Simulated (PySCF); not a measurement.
# C₂H₉NSi₂: core binding energies at several levels of theory

How much do the core binding energies of C₂H₉NSi₂ (`C=N[SiH2]C[SiH3]`) depend on the level of theory, and what does each level cost?

The runs use PySCF 2.14.0, with density-fitted response routines of our own; the level of theory stands in each step. All values are computed, except where a source is named. Atoms count from 0, in the outputs and in this text.

## 1. The molecule as given

14 atoms, charge 0, multiplicity 1; geometry from: GFN2-xTB. The atoms were then displaced at random by about 0.01 Å, so the start is not that level's minimum.

Bonds of the start (Å): C0–N1 1.22, N1–Si2 1.72, Si2–C3 1.95, C3–Si4 1.88, C0–H5 1.13, C0–H6 1.07, Si2–H7 1.46, Si2–H8 1.46, C3–H9 1.06, C3–H10 1.10, Si4–H11 1.47, Si4–H12 1.44, Si4–H13 1.47.

## 2. Optimising the geometry at PBE0-D3(BJ)/def2-SVP

Job settings and geometry (Å):

```
{"job": {"xc": "PBE0", "basis": "def2-SVP", "d3": "d3bj", "grid": 1, "shake": 0.01, "kind": "geom"}, "charge": 0, "multiplicity": 1}
C     -2.430580    -0.258390     0.815520
N     -1.394760    -0.352680     0.168840
Si    -0.672250     0.526350    -1.125320
C      1.008990     1.191000    -0.401210
Si     2.011940    -0.075230     0.562660
H     -3.212280     0.543510     0.635520
H     -2.663980    -0.941440     1.608790
H     -0.425700    -0.504180    -2.130060
H     -1.426950     1.650240    -1.670610
H      1.565860     1.574170    -1.215870
H      0.756350     2.039410     0.256180
H      1.324120    -0.485120     1.796170
H      2.288980    -1.217200    -0.277450
H      3.263090     0.574510     0.969100
```

The run is started by

```sh
$ OMP_NUM_THREADS=1 python probes_run.py task.json out
```

The driver reads the jobs from task.json and runs them one after another.

Standard output:

```text
step   0  E = -714.66110129  max force = 0.047459
step   1  E = -714.66934792  max force = 0.011905
step   2  E = -714.67081413  max force = 0.004791
step   3  E = -714.67114121  max force = 0.004310
step   4  E = -714.67130858  max force = 0.003309
step   5  E = -714.67136929  max force = 0.002374
step   6  E = -714.67144594  max force = 0.000630
step   7  E = -714.67147154  max force = 0.000514
step   8  E = -714.67148398  max force = 0.000462
step   9  E = -714.67149795  max force = 0.000391
optimisation converged
```

Run time: 57 s. Hardware: 1 thread of Arm Neoverse V2, shared host; peak memory 0.52 GiB.

The steps of the relaxation:

```
step  energy from step 0 (eV)  largest force component (eV/Å)
   0                   0.0000                          2.4404
   1                  -0.2244                          0.6122
   2                  -0.2643                          0.2464
   3                  -0.2732                          0.2216
   4                  -0.2778                          0.1702
   5                  -0.2794                          0.1221
   6                  -0.2815                          0.0324
   7                  -0.2822                          0.0264
   8                  -0.2825                          0.0238
   9                  -0.2829                          0.0201
```

Distances of close pairs at the start and the end, largest changes first:

```
   bond  before (Å)  after (Å)  change (Å)
 Si2–C3       1.947      1.871      -0.076
Si4–H12       1.445      1.495      +0.050
 Si2–H8       1.459      1.504      +0.045
  C3–H9       1.059      1.103      +0.045
  C0–N1       1.225      1.261      +0.036
 N1–Si2       1.723      1.759      +0.036
  C0–H6       1.073      1.106      +0.034
 Si2–H7       1.460      1.493      +0.032
```

The final coordinates are the input of the step that follows.

```
                         at the end point                value
  point group (found at 0.08 Å tolerance)                   C1
rotational constants (GHz, main isotopes)  5.150, 1.697, 1.387
                        dipole moment (D)                 1.79
```

## 3. Core holes by ΔSCF: SCAN, X2C

Job settings and geometry (Å):

```
{"job": {"kind": "xps"}, "charge": 0, "multiplicity": 1}
C     -2.361873    -0.562690     0.802626
N     -1.192281    -0.571768     0.331898
Si    -0.623130     0.380053    -1.033724
C      0.874144     1.343064    -0.457831
Si     2.063648     0.338698     0.610151
H     -3.198027     0.051742     0.400848
H     -2.623051    -1.194352     1.672670
H     -0.227290    -0.587770    -2.098982
H     -1.698816     1.285975    -1.567864
H      1.413483     1.718668    -1.343949
H      0.547207     2.225590     0.117863
H      1.489372     0.098883     1.965718
H      2.366003    -0.974543    -0.036743
H      3.352006     1.084454     0.771482
```

Method: delta-SCF UKS SCAN, pcX-2 on the ionised atom, pcseg-1 elsewhere, spin-free X2C.

Standard output:

```text
ground state, core basis on atom 0 (C), 154 functions
  cycle   1  E = -716.33030122  |g| = 5.54e-01
  cycle   2  E = -716.14505447  |g| = 9.89e-01
  cycle   3  E = -716.39519335  |g| = 2.23e-01
  cycle   4  E = -716.40654683  |g| = 5.22e-02
  cycle   5  E = -716.40729462  |g| = 1.28e-02
  cycle   6  E = -716.40733829  |g| = 5.59e-03
  cycle   7  E = -716.40734741  |g| = 1.68e-03
  cycle   8  E = -716.40734725  |g| = 4.79e-04
  E(ground) = -716.47744902 Eh
hole in C 1s of atom 0
  cycle   1  E = -705.10082664  |g| = 1.50e+00
  cycle   2  E = -703.02955136  |g| = 2.15e+00
  cycle   3  E = -705.36829886  |g| = 7.00e-01
  cycle   4  E = -705.53936591  |g| = 5.49e-01
  cycle   5  E = -705.66027658  |g| = 1.85e-01
  cycle   6  E = -705.67421412  |g| = 4.27e-02
  cycle   7  E = -705.67517375  |g| = 2.15e-02
  cycle   8  E = -705.67551907  |g| = 9.17e-03
  cycle   9  E = -705.67563444  |g| = 5.02e-03
  cycle  10  E = -705.67571161  |g| = 3.47e-03
  cycle  11  E = -705.67574883  |g| = 1.72e-03
  cycle  12  E = -705.67575487  |g| = 9.35e-04
  cycle  13  E = -705.67575655  |g| = 2.99e-04
  E(ion) = -705.74402428 Eh   <S^2> = 0.8305   hole on atom = 1.000   binding energy = 292.071 eV
ground state, core basis on atom 1 (N), 154 functions
  cycle   1  E = -716.41991241  |g| = 7.55e-02
  cycle   2  E = -716.41948048  |g| = 5.04e-02
  cycle   3  E = -716.41912037  |g| = 6.38e-02
  cycle   4  E = -716.42004910  |g| = 6.01e-03
  cycle   5  E = -716.42005823  |g| = 9.68e-04
  cycle   6  E = -716.42005852  |g| = 2.04e-04
  E(ground) = -716.48897549 Eh
hole in N 1s of atom 1
  cycle   1  E = -700.84081714  |g| = 1.86e+00
  cycle   2  E = -698.54702911  |g| = 2.40e+00
  cycle   3  E = -701.23996410  |g| = 6.88e-01
  cycle   4  E = -701.49584364  |g| = 3.85e-01
  cycle   5  E = -701.54239609  |g| = 1.86e-01
  cycle   6  E = -701.55842347  |g| = 2.92e-02
  cycle   7  E = -701.55897049  |g| = 9.99e-03
  cycle   8  E = -701.55903346  |g| = 5.17e-03
  cycle   9  E = -701.55905491  |g| = 2.42e-03
  cycle  10  E = -701.55905999  |g| = 9.80e-04
  cycle  11  E = -701.55906181  |g| = 2.97e-04
  E(ion) = -701.62666009 Eh   <S^2> = 0.7857   hole on atom = 1.000   binding energy = 404.424 eV
ground state, core basis on atom 2 (Si), 165 functions
  cycle   1  E = -716.50385155  |g| = 2.88e-01
  cycle   2  E = -716.50381947  |g| = 4.65e-02
  cycle   3  E = -716.50334944  |g| = 5.66e-02
  cycle   4  E = -716.50395401  |g| = 2.51e-02
  cycle   5  E = -716.50410125  |g| = 3.27e-03
  cycle   6  E = -716.50410358  |g| = 4.86e-04
  E(ground) = -716.53255952 Eh
hole in Si 1s of atom 2
  cycle   1  E = -647.57282177  |g| = 4.35e+00
  cycle   2  E = -647.46631033  |g| = 2.23e+00
  cycle   3  E = -648.09238357  |g| = 9.23e-01
  cycle   4  E = -648.55637812  |g| = 3.73e-01
  cycle   5  E = -648.60613577  |g| = 2.48e-01
  cycle   6  E = -648.63385578  |g| = 6.61e-02
  cycle   7  E = -648.63566051  |g| = 2.27e-02
  cycle   8  E = -648.63594843  |g| = 6.20e-03
  cycle   9  E = -648.63596528  |g| = 3.32e-03
  cycle  10  E = -648.63597036  |g| = 5.90e-04
  cycle  11  E = -648.63597108  |g| = 1.58e-04
  E(ion) = -648.67185479 Eh   <S^2> = 0.7523   hole on atom = 1.000   binding energy = 1846.584 eV
hole in Si 2p of atom 2
  cycle   1  E = -712.23252624  |g| = 1.24e+00
  cycle   2  E = -711.95607598  |g| = 1.22e+00
  cycle   3  E = -712.48430866  |g| = 3.51e-01
  cycle   4  E = -712.55287245  |g| = 1.33e-01
  cycle   5  E = -712.55826931  |g| = 9.10e-02
  cycle   6  E = -712.56196992  |g| = 2.62e-02
  cycle   7  E = -712.56232277  |g| = 4.22e-03
  cycle   8  E = -712.56233076  |g| = 1.83e-03
  cycle   9  E = -712.56233378  |g| = 7.05e-04
  cycle  10  E = -712.56233397  |g| = 1.96e-04
  E(ion) = -712.60142860 Eh   <S^2> = 0.7519   hole on atom = 1.003   binding energy = 106.972 eV
  2p3/2 = 106.740 eV   2p1/2 = 107.363 eV
ground state, core basis on atom 3 (C), 154 functions
  cycle   1  E = -716.40607642  |g| = 6.10e-02
  cycle   2  E = -716.40606668  |g| = 2.62e-02
  cycle   3  E = -716.40614475  |g| = 2.04e-02
  cycle   4  E = -716.40625130  |g| = 5.20e-03
  cycle   5  E = -716.40625861  |g| = 1.63e-03
  cycle   6  E = -716.40625832  |g| = 3.42e-04
  E(ground) = -716.47621703 Eh
hole in C 1s of atom 3
  cycle   1  E = -705.16923626  |g| = 1.51e+00
  cycle   2  E = -704.42980815  |g| = 1.84e+00
  cycle   3  E = -705.70402076  |g| = 3.39e-01
  cycle   4  E = -705.74566116  |g| = 1.35e-01
  cycle   5  E = -705.75183222  |g| = 8.52e-02
  cycle   6  E = -705.75508631  |g| = 2.74e-02
  cycle   7  E = -705.75541513  |g| = 7.56e-03
  cycle   8  E = -705.75544748  |g| = 1.70e-03
  cycle   9  E = -705.75544978  |g| = 6.20e-04
  cycle  10  E = -705.75545036  |g| = 2.05e-04
  E(ion) = -705.82365909 Eh   <S^2> = 0.7675   hole on atom = 1.000   binding energy = 289.871 eV
ground state, core basis on atom 4 (Si), 165 functions
  cycle   1  E = -716.49898613  |g| = 2.87e-01
  cycle   2  E = -716.49906153  |g| = 3.37e-02
  cycle   3  E = -716.49905482  |g| = 2.34e-02
  cycle   4  E = -716.49912333  |g| = 7.53e-03
  cycle   5  E = -716.49914022  |g| = 1.60e-03
  cycle   6  E = -716.49914093  |g| = 4.94e-04
  E(ground) = -716.52769703 Eh
hole in Si 1s of atom 4
  cycle   1  E = -647.58356632  |g| = 4.35e+00
  cycle   2  E = -646.64606919  |g| = 2.38e+00
  cycle   3  E = -644.69105328  |g| = 1.87e+00
  cycle   4  E = -648.44849568  |g| = 5.57e-01
  cycle   5  E = -648.60321678  |g| = 2.58e-01
  cycle   6  E = -648.63240094  |g| = 1.44e-01
  cycle   7  E = -648.64077950  |g| = 6.34e-02
  cycle   8  E = -648.64276408  |g| = 1.51e-02
  cycle   9  E = -648.64290227  |g| = 4.43e-03
  cycle  10  E = -648.64291171  |g| = 1.43e-03
  cycle  11  E = -648.64291305  |g| = 4.02e-04
  E(ion) = -648.67944836 Eh   <S^2> = 0.7524   hole on atom = 1.000   binding energy = 1846.245 eV
hole in Si 2p of atom 4
  cycle   1  E = -712.24274345  |g| = 1.23e+00
  cycle   2  E = -711.68688697  |g| = 1.32e+00
  cycle   3  E = -712.45397335  |g| = 4.28e-01
  cycle   4  E = -712.54413105  |g| = 2.16e-01
  cycle   5  E = -712.55727939  |g| = 1.41e-01
  cycle   6  E = -712.56698981  |g| = 2.67e-02
  cycle   7  E = -712.56736609  |g| = 9.42e-03
  cycle   8  E = -712.56741692  |g| = 2.78e-03
  cycle   9  E = -712.56741950  |g| = 1.20e-03
  cycle  10  E = -712.56742137  |g| = 3.76e-04
  E(ion) = -712.60686122 Eh   <S^2> = 0.7523   hole on atom = 1.003   binding energy = 106.691 eV
  2p3/2 = 106.487 eV   2p1/2 = 107.111 eV
```

Wall time 50 s (1 thread of Arm Neoverse V2, shared host); peak memory 0.62 GiB.

Binding energies by hole, beside the orbital energy of the ground state; the difference holds orbital relaxation and, for a density functional, its self-interaction error:

```
       hole  stands for                  environment  ΔSCF (eV; 2p as the shell's mean)  −ε (eV)   ⟨S²⟩
  C1s on C0          C0                   C=N carbon                             292.07    275.3  0.831
  N1s on N1          N1               imine nitrogen                             404.42    385.8  0.786
Si1s on Si2         Si2  silicon bonded to C, N, 2 H                            1846.58   1793.5  0.752
Si2p on Si2         Si2  silicon bonded to C, N, 2 H                             106.95     96.3  0.752
  C1s on C3          C3       sp3 CH2 bonded to 2 Si                             289.87    273.4  0.767
Si1s on Si4         Si4     silicon bonded to C, 3 H                            1846.24   1793.1  0.752
Si2p on Si4         Si4     silicon bonded to C, 3 H                             106.70     95.9  0.752
```

With the spin-orbit splitting: Si2 2p3/2 106.74, 2p1/2 107.36 eV; Si4 2p3/2 106.49, 2p1/2 107.11 eV. The table gives each 2p level as the mean over the whole 2p shell (two parts 2p3/2, one part 2p1/2), which differs a little from the single hole in the log.

## 4. Core holes by ΔSCF: B3LYP, X2C

Settings changed since step 3:

```diff
@@ -1,2 +1,2 @@
-{"job": {"kind": "xps"}, "charge": 0, "multiplicity": 1}
+{"job": {"kind": "xps", "xc": "B3LYP"}, "charge": 0, "multiplicity": 1}
 C     -2.361873    -0.562690     0.802626
```

Method: delta-SCF UKS B3LYP, pcX-2 on the ionised atom, pcseg-1 elsewhere, spin-free X2C.

Standard output:

```text
ground state, core basis on atom 0 (C), 154 functions
  cycle   1  E = -716.48153868  |g| = 4.75e-01
  cycle   2  E = -716.37902639  |g| = 8.04e-01
  cycle   3  E = -716.53305216  |g| = 1.39e-01
  cycle   4  E = -716.53711821  |g| = 4.26e-02
  cycle   5  E = -716.53756572  |g| = 8.01e-03
  cycle   6  E = -716.53758505  |g| = 2.77e-03
  cycle   7  E = -716.53758571  |g| = 4.85e-04
  E(ground) = -716.53732163 Eh
hole in C 1s of atom 0
  cycle   1  E = -705.23525638  |g| = 1.50e+00
  cycle   2  E = -703.31715662  |g| = 2.11e+00
  cycle   3  E = -705.53793953  |g| = 6.52e-01
  cycle   4  E = -705.70490823  |g| = 4.59e-01
  cycle   5  E = -705.78826708  |g| = 1.48e-01
  cycle   6  E = -705.79714044  |g| = 3.14e-02
  cycle   7  E = -705.79764905  |g| = 1.35e-02
  cycle   8  E = -705.79777716  |g| = 3.94e-03
  cycle   9  E = -705.79780293  |g| = 2.00e-03
  cycle  10  E = -705.79781652  |g| = 9.91e-04
  cycle  11  E = -705.79782097  |g| = 3.37e-04
  E(ion) = -705.79754949 Eh   <S^2> = 0.7800   hole on atom = 1.000   binding energy = 292.244 eV
ground state, core basis on atom 1 (N), 154 functions
  cycle   1  E = -716.54854435  |g| = 5.65e-02
  cycle   2  E = -716.54806225  |g| = 5.43e-02
  cycle   3  E = -716.54843426  |g| = 3.47e-02
  cycle   4  E = -716.54869305  |g| = 1.95e-03
  cycle   5  E = -716.54869410  |g| = 4.01e-04
  E(ground) = -716.54861184 Eh
hole in N 1s of atom 1
  cycle   1  E = -700.97889108  |g| = 1.87e+00
  cycle   2  E = -698.80012893  |g| = 2.37e+00
  cycle   3  E = -701.42012834  |g| = 6.33e-01
  cycle   4  E = -701.64943218  |g| = 3.09e-01
  cycle   5  E = -701.68047083  |g| = 1.37e-01
  cycle   6  E = -701.68866946  |g| = 1.74e-02
  cycle   7  E = -701.68884101  |g| = 7.02e-03
  cycle   8  E = -701.68887274  |g| = 2.71e-03
  cycle   9  E = -701.68888285  |g| = 1.26e-03
  cycle  10  E = -701.68888684  |g| = 5.26e-04
  cycle  11  E = -701.68888657  |g| = 1.17e-04
  E(ion) = -701.68878423 Eh   <S^2> = 0.7688   hole on atom = 1.000   binding energy = 404.357 eV
ground state, core basis on atom 2 (Si), 165 functions
  cycle   1  E = -716.60639836  |g| = 1.67e-01
  cycle   2  E = -716.60636275  |g| = 5.12e-02
  cycle   3  E = -716.60616495  |g| = 5.22e-02
  cycle   4  E = -716.60667034  |g| = 1.74e-02
  cycle   5  E = -716.60673516  |g| = 2.32e-03
  cycle   6  E = -716.60673628  |g| = 3.02e-04
  E(ground) = -716.60642322 Eh
hole in Si 1s of atom 2
  cycle   1  E = -647.71269672  |g| = 4.39e+00
  cycle   2  E = -647.89266070  |g| = 2.09e+00
  cycle   3  E = -648.49491935  |g| = 7.25e-01
  cycle   4  E = -648.75142643  |g| = 2.74e-01
  cycle   5  E = -648.78717895  |g| = 1.24e-01
  cycle   6  E = -648.79350120  |g| = 3.61e-02
  cycle   7  E = -648.79405778  |g| = 9.16e-03
  cycle   8  E = -648.79410488  |g| = 1.19e-03
  cycle   9  E = -648.79410642  |g| = 5.47e-04
  cycle  10  E = -648.79410652  |g| = 1.53e-04
  E(ion) = -648.79381891 Eh   <S^2> = 0.7518   hole on atom = 1.000   binding energy = 1845.275 eV
hole in Si 2p of atom 2
  cycle   1  E = -712.34224168  |g| = 1.23e+00
  cycle   2  E = -712.24948995  |g| = 1.08e+00
  cycle   3  E = -712.63837999  |g| = 2.48e-01
  cycle   4  E = -712.67119073  |g| = 8.80e-02
  cycle   5  E = -712.67401560  |g| = 5.10e-02
  cycle   6  E = -712.67509281  |g| = 1.39e-02
  cycle   7  E = -712.67519206  |g| = 1.04e-03
  cycle   8  E = -712.67519287  |g| = 4.36e-04
  E(ion) = -712.67489933 Eh   <S^2> = 0.7522   hole on atom = 1.002   binding energy = 106.982 eV
  2p3/2 = 106.753 eV   2p1/2 = 107.373 eV
ground state, core basis on atom 3 (C), 154 functions
  cycle   1  E = -716.53566714  |g| = 4.42e-02
  cycle   2  E = -716.53564735  |g| = 2.13e-02
  cycle   3  E = -716.53570586  |g| = 1.63e-02
  cycle   4  E = -716.53577417  |g| = 2.96e-03
  cycle   5  E = -716.53577610  |g| = 1.05e-03
  cycle   6  E = -716.53577613  |g| = 1.07e-04
  E(ground) = -716.53538817 Eh
hole in C 1s of atom 3
  cycle   1  E = -705.30519379  |g| = 1.52e+00
  cycle   2  E = -704.72010438  |g| = 1.77e+00
  cycle   3  E = -705.85187983  |g| = 2.67e-01
  cycle   4  E = -705.88015413  |g| = 7.56e-02
  cycle   5  E = -705.88215980  |g| = 4.42e-02
  cycle   6  E = -705.88302275  |g| = 1.16e-02
  cycle   7  E = -705.88308358  |g| = 2.44e-03
  cycle   8  E = -705.88308870  |g| = 7.18e-04
  cycle   9  E = -705.88308922  |g| = 2.60e-04
  E(ion) = -705.88269874 Eh   <S^2> = 0.7599   hole on atom = 1.000   binding energy = 289.874 eV
ground state, core basis on atom 4 (Si), 165 functions
  cycle   1  E = -716.60183003  |g| = 1.65e-01
  cycle   2  E = -716.60191818  |g| = 3.72e-02
  cycle   3  E = -716.60196122  |g| = 2.28e-02
  cycle   4  E = -716.60204449  |g| = 7.02e-03
  cycle   5  E = -716.60205573  |g| = 1.09e-03
  cycle   6  E = -716.60205631  |g| = 3.74e-04
  E(ground) = -716.60189661 Eh
hole in Si 1s of atom 4
  cycle   1  E = -647.72368918  |g| = 4.39e+00
  cycle   2  E = -648.04304549  |g| = 2.00e+00
  cycle   3  E = -648.63704728  |g| = 5.48e-01
  cycle   4  E = -648.78518260  |g| = 1.70e-01
  cycle   5  E = -648.80192370  |g| = 3.79e-02
  cycle   6  E = -648.80255699  |g| = 1.63e-02
  cycle   7  E = -648.80266179  |g| = 7.17e-03
  cycle   8  E = -648.80268433  |g| = 1.50e-03
  cycle   9  E = -648.80268611  |g| = 3.49e-04
  E(ion) = -648.80249997 Eh   <S^2> = 0.7518   hole on atom = 1.000   binding energy = 1844.916 eV
hole in Si 2p of atom 4
  cycle   1  E = -712.35257783  |g| = 1.22e+00
  cycle   2  E = -712.37167558  |g| = 9.64e-01
  cycle   3  E = -712.66944421  |g| = 1.39e-01
  cycle   4  E = -712.67981411  |g| = 6.39e-02
  cycle   5  E = -712.68119503  |g| = 4.00e-02
  cycle   6  E = -712.68191982  |g| = 7.29e-03
  cycle   7  E = -712.68194614  |g| = 1.61e-03
  cycle   8  E = -712.68194748  |g| = 5.39e-04
  cycle   9  E = -712.68194830  |g| = 2.56e-04
  E(ion) = -712.68176542 Eh   <S^2> = 0.7524   hole on atom = 1.002   binding energy = 106.672 eV
  2p3/2 = 106.469 eV   2p1/2 = 107.088 eV
```

Wall time 60 s (1 thread of Arm Neoverse V2, shared host); peak memory 0.71 GiB.

Binding energies by hole, beside the orbital energy of the ground state; the difference holds orbital relaxation and, for a density functional, its self-interaction error:

```
       hole  stands for                  environment  ΔSCF (eV; 2p as the shell's mean)  −ε (eV)   ⟨S²⟩
  C1s on C0          C0                   C=N carbon                             292.24    278.7  0.780
  N1s on N1          N1               imine nitrogen                             404.36    389.5  0.769
Si1s on Si2         Si2  silicon bonded to C, N, 2 H                            1845.27   1803.1  0.752
Si2p on Si2         Si2  silicon bonded to C, N, 2 H                             106.96     98.9  0.752
  C1s on C3          C3       sp3 CH2 bonded to 2 Si                             289.87    276.7  0.760
Si1s on Si4         Si4     silicon bonded to C, 3 H                            1844.92   1802.6  0.752
Si2p on Si4         Si4     silicon bonded to C, 3 H                             106.68     98.5  0.752
```

With the spin-orbit splitting: Si2 2p3/2 106.75, 2p1/2 107.37 eV; Si4 2p3/2 106.47, 2p1/2 107.09 eV. The table gives each 2p level as the mean over the whole 2p shell (two parts 2p3/2, one part 2p1/2), which differs a little from the single hole in the log.

(Part 1 of 4 ends here.)
